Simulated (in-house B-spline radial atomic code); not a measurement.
**Tm³⁺: excited configurations**

How much energy does it take to promote electrons of Tm³⁺ to other shells? Each configuration is solved by itself and compared with the reference.

The numbers are computed with in-house B-spline radial atomic code version 1 (scalar-relativistic (spin-free one-electron X2C) M06-L, spin-polarised, spherical fractional occupations, Fermi nucleus, basis-set limit), except any that are marked as measured or tabulated.

## Step 1: The atom as given

| Property | Result |
| --- | --- |
| element | thulium (Z = 69) |
| charge | +3 |
| electrons | 66 |
| configuration | [Xe] 4f12 |
| Hamiltonian | scalar-relativistic (X2C) |
| nucleus | Fermi, rms radius 5.226 fm |

The outer shells:

[Xe] 4f12
```
[Xe] core
4f [↑↓][↑↓][↑↓][↑↓][↑↓][↑ ][↑ ]
```

Where spins are not typed, each open shell is filled with up spins first.

## Step 2: The reference configuration

The run's settings:

```ini
Z = 69
electrons = 66.0
configuration = [Xe] 4f12
hamiltonian = x2c
method = m06l
spin_polarised = True
nucleus = fermi
rms_radius = 5.2256
mass_number = 169
atomic_mass = 168.934218956
speed_of_light = 137.035999084
```

Main fields of the result record, rounded:

```text
status: converged
warnings: ["restarted with heavier damping", "states collapsed into the nucleus by a negative tau potential were left out of the aufbau"]
scf [iteration, energy, orbital gradient]:
  - [1, -13565.4411927, 0.312]
  - [2, -13565.4732245, 0.0119]
  - [3, -13565.4765593, 0.00501]
  - [4, -13565.4770771, 0.00248]
  - [5, -13565.477168, 0.00202]
  - [6, -13565.4771909, 0.00175]
  - [7, -13565.4772001, 0.00143]
  - [8, -13565.4772051, 0.00115]
  - [9, -13565.4772081, 0.000905]
  - [10, -13565.4772099, 0.000712]
  - [11, -13565.4772111, 0.00056]
  - [12, -13565.4772119, 0.00044]
  - [13, -13565.4772124, 0.000346]
  - [14, -13565.4772127, 0.000273]
  - [15, -13565.4772129, 0.000215]
  - [16, -13565.4772131, 0.00017]
  - [17, -13565.4772134, 2.78e-05]
  - [18, -13565.4772134, 7.38e-06]
  - [19, -13565.4772134, 4.92e-06]
  - [20, -13565.4772134, 1.18e-05]
  - [21, -13565.4772134, 6.66e-06]
  - [22, -13565.4772134, 3.78e-06]
  - [23, -13565.4772134, 7.92e-06]
  - [24, -13565.4772134, 1.87e-05]
  - [25, -13565.4772134, 2.79e-05]
  - [26, -13565.4772134, 2.87e-05]
  - [27, -13565.4772134, 1.15e-05]
  - [28, -13565.4772134, 1.78e-05]
  - [29, -13565.4772134, 1.52e-05]
  - [30, -13565.4772134, 1.86e-05]
  - [31, -13565.4772134, 1.36e-05]
  - [32, -13565.4772134, 1.25e-05]
  - [33, -13565.4772134, 1.67e-05]
  - [34, -13565.4772134, 8.42e-06]
  - [35, -13565.4772134, 6.91e-06]
  - [36, -13565.4772134, 1.02e-05]
  - [37, -13565.4772134, 1.36e-05]
  - [38, -13565.4772134, 1.58e-05]
  - [39, -13565.4772134, 1.65e-05]
  - [40, -13565.4772134, 1.66e-05]
  - [41, -13565.4772134, 1.93e-05]
  - [42, -13565.4772134, 2.08e-05]
  - [43, -13565.4772134, 1.78e-05]
  - [44, -13565.4772134, 9.15e-06]
  - [45, -13565.4772134, 8.54e-06]
  - "... 23 more rows left out ..."
energy [hartree]: {"total": -13565.4772134, "kinetic": 15026.6551805, "nuclear": -33561.392624, "coulomb": 5257.80143247, "xc": -288.541202356}
orbitals [hartree, bohr; first row names the columns]:
  - ["name", "occ", "eps", "<r>", "<r^2>", "<1/r>", "r_max"]
  - ["1s up", 1.0, -2176.3607, 0.019252, 0.00051628, 85.736, 0.011719]
  - ["1s down", 1.0, -2176.3607, 0.019252, 0.00051628, 85.736, 0.011719]
  - ["2s up", 1.0, -369.23502, 0.08409, 0.008422, 19.934, 0.071686]
  - ["2s down", 1.0, -369.23379, 0.084089, 0.0084218, 19.934, 0.071686]
  - ["2p up", 3.0, -326.69829, 0.074935, 0.0068743, 17.152, 0.058083]
  - ["2p down", 3.0, -326.69731, 0.074934, 0.0068742, 17.152, 0.058083]
  - ["3s up", 1.0, -84.431159, 0.22006, 0.05551, 7.1867, 0.20312]
  - ["3s down", 1.0, -84.387643, 0.21999, 0.055474, 7.1897, 0.20308]
  - ["3p up", 3.0, -71.390766, 0.21946, 0.055943, 6.4268, 0.1999]
  - ["3p down", 3.0, -71.346759, 0.21937, 0.055898, 6.4296, 0.19986]
  - ["3d up", 5.0, -54.938007, 0.19997, 0.046932, 6.0092, 0.16362]
  - ["3d down", 5.0, -54.903453, 0.19986, 0.04688, 6.0117, 0.16357]
  - ["4s up", 1.0, -17.879542, 0.49729, 0.27917, 2.9594, 0.46519]
  - ["4s down", 1.0, -17.783959, 0.49741, 0.27931, 2.958, 0.46527]
  - ["4p up", 3.0, -13.548927, 0.52667, 0.31553, 2.6464, 0.48599]
  - ["4p down", 3.0, -13.454952, 0.52689, 0.31582, 2.6449, 0.48602]
  - ["4d up", 5.0, -7.6895362, 0.56969, 0.37644, 2.3255, 0.50255]
  - ["4d down", 5.0, -7.5973251, 0.57039, 0.37751, 2.3227, 0.50261]
  - ["5s up", 1.0, -3.1003003, 1.2097, 1.6434, 1.108, 1.0831]
  - ["5s down", 1.0, -3.0666174, 1.2156, 1.6596, 1.1011, 1.0871]
  - ["5p up", 3.0, -2.074909, 1.4056, 2.231, 0.92572, 1.2283]
  - ["5p down", 3.0, -2.0511476, 1.4143, 2.259, 0.91886, 1.2341]
  - ["4f up", 7.0, -1.3405238, 0.73937, 0.70951, 1.7621, 0.49577]
  - ["4f down", 5.0, -1.258868, 0.75269, 0.74171, 1.7438, 0.49717]
sum_r [bohr^k]: {"-1": 501.1289, "1": 34.09186, "2": 32.645}
```

Wall time 3.3 s (1 thread, shared host).

Meta-GGA runs start from a PBE run whose iterations are not counted.

## Step 3: Configuration [Xe] 4f11 5d1

The settings differ from step 2 so:

```diff
@@ -2,3 +2,3 @@
 electrons = 66.0
-configuration = [Xe] 4f12
+configuration = [Xe] 4f11 5d1
 hamiltonian = x2c
```

Results of the run:

```text
status: converged
warnings: ["restarted with heavier damping", "states collapsed into the nucleus by a negative tau potential were left out of the aufbau"]
iterations: 110
energy [hartree]: {"total": -13565.0240681, "kinetic": 15026.5465596, "nuclear": -33541.6083708, "coulomb": 5238.12907132, "xc": -288.091328242}
orbitals [hartree, bohr; first row names the columns]:
  - ["name", "occ", "eps", "<r>"]
  - ["1s up", 1.0, -2176.6527, 0.019252]
  - ["1s down", 1.0, -2176.6529, 0.019252]
  - ["2s up", 1.0, -369.55219, 0.084093]
  - ["2s down", 1.0, -369.54786, 0.084092]
  - ["2p up", 3.0, -327.01159, 0.074939]
  - ["2p down", 3.0, -327.00825, 0.074937]
  - ["3s up", 1.0, -84.79649, 0.2201]
  - ["3s down", 1.0, -84.72781, 0.21999]
  - ["3p up", 3.0, -71.755898, 0.2195]
  - ["3p down", 3.0, -71.686275, 0.21936]
  - ["3d up", 5.0, -55.297944, 0.20002]
  - ["3d down", 5.0, -55.242216, 0.19986]
  - ["4s up", 1.0, -18.238827, 0.49654]
  - ["4s down", 1.0, -18.088806, 0.49678]
  - ["4p up", 3.0, -13.899342, 0.52549]
  - ["4p down", 3.0, -13.752461, 0.5259]
  - ["4d up", 5.0, -8.0274491, 0.56705]
  - ["4d down", 5.0, -7.8832642, 0.56811]
  - ["5s up", 1.0, -3.2766321, 1.1935]
  - ["5s down", 1.0, -3.2046479, 1.1982]
  - ["5p up", 3.0, -2.2222845, 1.3799]
  - ["5p down", 3.0, -2.1588981, 1.3885]
  - ["4f up", 7.0, -1.6418724, 0.70841]
  - ["4f down", 4.0, -1.5075937, 0.72124]
  - ["5d up", 1.0, -0.97334166, 1.9229]
sum_r [bohr^k]: {"-1": 500.8428, "1": 34.69935, "2": 34.73102}
energy_minus_base [hartree]: 0.453145363
```

Wall time 4 s (1 thread, shared host).

energy_minus_base is the energy less that of the reference run.

## Step 4: Configuration [Kr] 4d9 4f12 5s2 5p6 5d1

The settings differ from step 3 so:

```diff
@@ -2,3 +2,3 @@
 electrons = 66.0
-configuration = [Xe] 4f11 5d1
+configuration = [Kr] 4d9 4f12 5s2 5p6 5d1
 hamiltonian = x2c
```

Results of the run:

```text
status: converged
warnings: ["restarted with heavier damping", "states collapsed into the nucleus by a negative tau potential were left out of the aufbau"]
iterations: 94
energy [hartree]: {"total": -13558.6434823, "kinetic": 15019.981941, "nuclear": -33522.7376342, "coulomb": 5231.77552141, "xc": -287.663310549}
orbitals [hartree, bohr; first row names the columns]:
  - ["name", "occ", "eps", "<r>"]
  - ["1s up", 1.0, -2176.9319, 0.019252]
  - ["1s down", 1.0, -2176.9311, 0.019252]
  - ["2s up", 1.0, -369.81052, 0.084085]
  - ["2s down", 1.0, -369.77425, 0.084081]
  - ["2p up", 3.0, -327.27714, 0.074931]
  - ["2p down", 3.0, -327.24876, 0.074926]
  - ["3s up", 1.0, -84.899315, 0.22003]
  - ["3s down", 1.0, -84.839232, 0.21993]
  - ["3p up", 3.0, -71.861725, 0.21941]
  - ["3p down", 3.0, -71.79768, 0.21929]
  - ["3d up", 5.0, -55.426844, 0.19988]
  - ["3d down", 5.0, -55.360121, 0.19976]
  - ["4s up", 1.0, -18.311031, 0.49618]
  - ["4s down", 1.0, -18.138401, 0.49651]
  - ["4p up", 3.0, -13.968732, 0.52492]
  - ["4p down", 3.0, -13.800462, 0.52551]
  - ["4d up", 5.0, -8.0928053, 0.56586]
  - ["4d down", 4.0, -7.9294393, 0.5674]
  - ["4f up", 7.0, -1.6850554, 0.70185]
  - ["4f down", 5.0, -1.5446767, 0.71622]
  - ["5s up", 1.0, -3.284441, 1.1909]
  - ["5s down", 1.0, -3.2223666, 1.195]
  - ["5p up", 3.0, -2.2261795, 1.377]
  - ["5p down", 3.0, -2.1717621, 1.3834]
  - ["5d up", 1.0, -0.97359538, 1.9199]
sum_r [bohr^k]: {"-1": 500.57, "1": 34.73443, "2": 34.75308}
energy_minus_base [hartree]: 6.83373109
```

Wall time 3.8 s (1 thread, shared host).

## Step 5: [Kr] 4d10 4f12 5s2 5p5 6s1

The settings differ from step 4 so:

```diff
@@ -2,3 +2,3 @@
 electrons = 66.0
-configuration = [Kr] 4d9 4f12 5s2 5p6 5d1
+configuration = [Kr] 4d10 4f12 5s2 5p5 6s1
 hamiltonian = x2c
```

Results of the run:

```text
status: converged
warnings: ["states collapsed into the nucleus by a negative tau potential were left out of the aufbau"]
iterations: 55
energy [hartree]: {"total": -13564.2310508, "kinetic": 15025.413342, "nuclear": -33544.1136835, "coulomb": 5242.64831445, "xc": -288.17902377}
orbitals [hartree, bohr; first row names the columns]:
  - ["name", "occ", "eps", "<r>"]
  - ["1s up", 1.0, -2176.6171, 0.019252]
  - ["1s down", 1.0, -2176.6123, 0.019252]
  - ["2s up", 1.0, -369.47796, 0.084089]
  - ["2s down", 1.0, -369.47483, 0.084088]
  - ["2p up", 3.0, -326.94377, 0.074934]
  - ["2p down", 3.0, -326.93884, 0.074933]
  - ["3s up", 1.0, -84.661632, 0.22006]
  - ["3s down", 1.0, -84.616714, 0.21999]
  - ["3p up", 3.0, -71.621961, 0.21945]
  - ["3p down", 3.0, -71.575409, 0.21936]
  - ["3d up", 5.0, -55.170288, 0.19996]
  - ["3d down", 5.0, -55.132323, 0.19986]
  - ["4s up", 1.0, -18.114482, 0.49736]
  - ["4s down", 1.0, -18.013555, 0.49757]
  - ["4p up", 3.0, -13.784889, 0.5268]
  - ["4p down", 3.0, -13.686119, 0.52706]
  - ["4d up", 5.0, -7.9271786, 0.56994]
  - ["4d down", 5.0, -7.8285785, 0.57039]
  - ["4f up", 7.0, -1.5755416, 0.73192]
  - ["4f down", 5.0, -1.4780368, 0.73978]
  - ["5s up", 1.0, -3.3276017, 1.2001]
  - ["5s down", 1.0, -3.2567922, 1.2031]
  - ["5p up", 3.0, -2.2834356, 1.3889]
  - ["5p down", 2.0, -2.2179243, 1.3919]
  - ["6s up", 1.0, -0.96965821, 2.8332]
sum_r [bohr^k]: {"-1": 500.8801, "1": 35.27903, "2": 38.62707}
energy_minus_base [hartree]: 1.24616262
```

Run time: 1.3 s. Hardware: 1 thread, shared host.

## Step 6: Configuration [Kr] 4d9 4f12 5s2 5p6 6p1

The settings differ from step 5 so:

```diff
@@ -2,3 +2,3 @@
 electrons = 66.0
-configuration = [Kr] 4d10 4f12 5s2 5p5 6s1
+configuration = [Kr] 4d9 4f12 5s2 5p6 6p1
 hamiltonian = x2c
```

Results of the run:

```text
status: converged
warnings: ["restarted with heavier damping", "states collapsed into the nucleus by a negative tau potential were left out of the aufbau"]
iterations: 56
energy [hartree]: {"total": -13558.2981554, "kinetic": 15019.7492676, "nuclear": -33510.8176924, "coulomb": 5220.17770391, "xc": -287.407434473}
orbitals [hartree, bohr; first row names the columns]:
  - ["name", "occ", "eps", "<r>"]
  - ["1s up", 1.0, -2177.1074, 0.019252]
  - ["1s down", 1.0, -2177.1058, 0.019252]
  - ["2s up", 1.0, -369.98941, 0.084085]
  - ["2s down", 1.0, -369.95527, 0.084081]
  - ["2p up", 3.0, -327.45659, 0.07493]
  - ["2p down", 3.0, -327.42942, 0.074926]
  - ["3s up", 1.0, -85.075705, 0.22002]
  - ["3s down", 1.0, -85.015514, 0.21993]
  - ["3p up", 3.0, -72.038172, 0.2194]
  - ["3p down", 3.0, -71.974044, 0.21929]
  - ["3d up", 5.0, -55.603613, 0.19987]
  - ["3d down", 5.0, -55.53771, 0.19976]
  - ["4s up", 1.0, -18.487771, 0.49622]
  - ["4s down", 1.0, -18.315225, 0.49652]
  - ["4p up", 3.0, -14.146032, 0.525]
  - ["4p down", 3.0, -13.977528, 0.52555]
  - ["4d up", 5.0, -8.2707497, 0.56594]
  - ["4d down", 4.0, -8.1072579, 0.56751]
  - ["4f up", 7.0, -1.8599798, 0.69768]
  - ["4f down", 5.0, -1.7228366, 0.71426]
  - ["5s up", 1.0, -3.4456489, 1.1831]
  - ["5s down", 1.0, -3.4022785, 1.1904]
  - ["5p up", 3.0, -2.3718409, 1.3636]
  - ["5p down", 3.0, -2.3429223, 1.369]
  - ["6p up", 1.0, -0.76628617, 3.3409]
sum_r [bohr^k]: {"-1": 500.3974, "1": 36.02173, "2": 42.46794}
energy_minus_base [hartree]: 7.17905801
```

Run time: 3.2 s. Hardware: 1 thread, shared host.

## Step 7: Run with [Kr] 4d9 4f12 5s2 5p6 6s1

The settings differ from step 6 so:

```diff
@@ -2,3 +2,3 @@
 electrons = 66.0
-configuration = [Kr] 4d9 4f12 5s2 5p6 6p1
+configuration = [Kr] 4d9 4f12 5s2 5p6 6s1
 hamiltonian = x2c
```

Results of the run:

```text
status: converged
warnings: ["restarted with heavier damping", "states collapsed into the nucleus by a negative tau potential were left out of the aufbau"]
iterations: 70
energy [hartree]: {"total": -13558.5443663, "kinetic": 15020.1070265, "nuclear": -33514.4927314, "coulomb": 5223.3034835, "xc": -287.462144866}
orbitals [hartree, bohr; first row names the columns]:
  - ["name", "occ", "eps", "<r>"]
  - ["1s up", 1.0, -2177.059, 0.019252]
  - ["1s down", 1.0, -2177.057, 0.019252]
  - ["2s up", 1.0, -369.9416, 0.084085]
  - ["2s down", 1.0, -369.90722, 0.084081]
  - ["2p up", 3.0, -327.40879, 0.07493]
  - ["2p down", 3.0, -327.38156, 0.074926]
  - ["3s up", 1.0, -85.027929, 0.22003]
  - ["3s down", 1.0, -84.96779, 0.21993]
  - ["3p up", 3.0, -71.990425, 0.2194]
  - ["3p down", 3.0, -71.926356, 0.21929]
  - ["3d up", 5.0, -55.555908, 0.19987]
  - ["3d down", 5.0, -55.489965, 0.19976]
  - ["4s up", 1.0, -18.440411, 0.49623]
  - ["4s down", 1.0, -18.267279, 0.49652]
  - ["4p up", 3.0, -14.098657, 0.525]
  - ["4p down", 3.0, -13.929561, 0.52555]
  - ["4d up", 5.0, -8.2233808, 0.56594]
  - ["4d down", 4.0, -8.0592696, 0.56751]
  - ["4f up", 7.0, -1.8127862, 0.69835]
  - ["4f down", 5.0, -1.6750473, 0.71471]
  - ["5s up", 1.0, -3.399895, 1.1846]
  - ["5s down", 1.0, -3.3547396, 1.191]
  - ["5p up", 3.0, -2.3289056, 1.3685]
  - ["5p down", 3.0, -2.2965766, 1.3719]
  - ["6s up", 1.0, -0.9767341, 2.815]
sum_r [bohr^k]: {"-1": 500.4519, "1": 35.52822, "2": 39.01602}
energy_minus_base [hartree]: 6.93284717
```

Run time: 3.5 s. Hardware: 1 thread, shared host.

## Step 8: All configurations in order

| net move | configuration | 2|M_S|+1 | energy above the reference (eV) | largest <r> (bohr) |
| --- | --- | --- | --- | --- |
| 4f → 5d | [Xe] 4f11 5d1 | 5 | 12.331 | 1.92 |
| 5p → 6s | [Kr] 4d10 4f12 5s2 5p5 6s1 | 5 | 33.910 | 2.83 |
| 4d → 5d | [Kr] 4d9 4f12 5s2 5p6 5d1 | 5 | 185.96 | 1.92 |
| 4d → 6s | [Kr] 4d9 4f12 5s2 5p6 6s1 | 5 | 188.65 | 2.82 |
| 4d → 6p | [Kr] 4d9 4f12 5s2 5p6 6p1 | 5 | 195.35 | 3.34 |

At the bottom stands 4f → 5d (12.331 eV), at the top 4d → 6p (195.35 eV). 3 of them lie more than 60 % above minus the reference's highest level (34.256 eV), in the range where a state can decay by emitting an electron. The reference has 2|M_S|+1 = 3; 5 of the configurations differ from it in spin. These are spherical averages at the typed spins, not spectroscopic levels.

Members of this set that are not shown: 6 did not converge.
